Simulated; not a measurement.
# CuH₄ (doublet): wave-function methods side by side at a displaced geometry (v2), def2-SVP

An exercise on one series of results from a longer session: the logs are not shown, and one member is left open.

Method: def2-SVP, core rule «outside noble gas», up to 9 orbitals frozen; program: unnamed code, Gaussian basis.

Plan: UHF; CCSD(T) on ROHF; CCSD(T) on UHF; CISD; CCSDT(Q) on ROHF; CCSDT(Q) on UHF; CASSCF and MRCISD+Q, 15 electrons in 10 orbitals; CASSCF and MRCISD+Q(relaxed), 15 electrons in 10 orbitals; CASSCF and NEVPT2, 15 electrons in 10 orbitals.

25 further runs of the same task are left out: 5 for a known fault of the program, 11 that didn't finish, 9 set aside as unsound or not needed.

## What is computed

The geometry is a PBE0/def2-TZVP stationary point (not a proven minimum) with its atoms shifted at random (size 0.100 Å).

5 atoms, charge 0, spin multiplicity 2.

Atoms are counted from 1 here; the program's logs count them from 0.

Bond lengths: Cu1–H2 1.594 Å, Cu1–H3 1.585 Å, Cu1–H4 1.529 Å, Cu1–H5 1.684 Å. Angles: H2–Cu1–H3 36.6°, H2–Cu1–H4 146.2°, H2–Cu1–H5 170.1°, H3–Cu1–H4 175.2°, H3–Cu1–H5 140.6°, H4–Cu1–H5 35.6°.

The first run:

The input, in.yaml:

```yaml
crystal:
  periodic: [false, false, false]
  atoms:
    - {symbol: Cu, position_ang: [0.005466, 0.002885, 0.000666]}
    - {symbol: H, position_ang: [-0.159408, 0.492811, 1.508660]}
    - {symbol: H, position_ang: [-0.082788, -0.502717, 1.500480]}
    - {symbol: H, position_ang: [0.000321, 0.405118, -1.474108]}
    - {symbol: H, position_ang: [-0.102738, -0.577119, -1.576991]}
basis:
  gaussian: {orbitals: def2-SVP}
magnetization: {spin_polarized: true, initial_magnetization: 1}
hamiltonian: {xc: hf}
output: {orbitals: {seedname: orbitals}}
```

Launch:

```sh
dft run in.yaml --threads 1 --pin off --events-out ev --progress --plain --max-ram 2393MiB
```

Steps of the session up to this table: UHF; CCSD(T) on ROHF; CCSD(T) on UHF; CISD; CCSDT(Q) on ROHF; CCSDT(Q) on UHF; CASSCF and MRCISD+Q, 15 electrons in 10 orbitals; CASSCF and MRCISD+Q(relaxed), 15 electrons in 10 orbitals; CASSCF and NEVPT2, 15 electrons in 10 orbitals.

One of the session's tables, all rows but one given; the rest of the session is left out.

| method | from RCCSDT(Q) (meV) |
| --- | --- |
| ROHF | +10503.8 |
| UHF | +10394.0 |
| RMP2 | ? |
| UMP2 | -354.2 |
| CISD | +1159.0 |
| RCCSD | +387.5 |
| UCCSD | +385.2 |
| RCCSD(T) | -96.9 |
| UCCSD(T) | -96.4 |
| RCCSDT | -103.2 |
| UCCSDT | -102.6 |
| RCCSDT(Q) | 0 |
| UCCSDT(Q) | -38.6 |
| CASSCF valence | +8630.6 |
| NEVPT2 valence | +862.0 |
| MRCISD valence | +776.6 |
| MRCISD+Q valence | +212.4 |
| MRCISD+Q(relaxed) valence | +90.2 |

Estimate the missing values for RMP2.

As computed: from RCCSDT(Q) (meV): -355.5. In the column «from RCCSDT(Q) (meV)» it is the lowest.

Among the levels timed on like hardware and quicker than the yardstick, those that no quicker one beats, quickest first: NEVPT2 valence (3.7 s, +862.0 meV); RCCSD(T) (8.5 s, -96.9 meV); UCCSD(T) (9.5 s, -96.4 meV); MRCISD+Q(relaxed) valence (17 s, +90.2 meV); UCCSDT(Q) (2.7 min, -38.6 meV).

Caveats from the session: Restricted and unrestricted rows rest on different reference determinants; where their highest levels disagree by more than a few hundredths of an eV, they describe different states and don't form one ladder.

Run times: 9 timed runs behind this (inputs of 5 atoms) took 0.72 s to 3 min of wall time each (median 9.5 s), on one thread of Arm Neoverse V2. Of these: CCSD(T)/def2-SVP (2 runs), 8.5 to 9.5 s each; CCSDT(Q)/def2-SVP (2 runs), 2.7 to 3 min each. Each time covers all that its run computed. The hosts were shared, and the program was a development build.
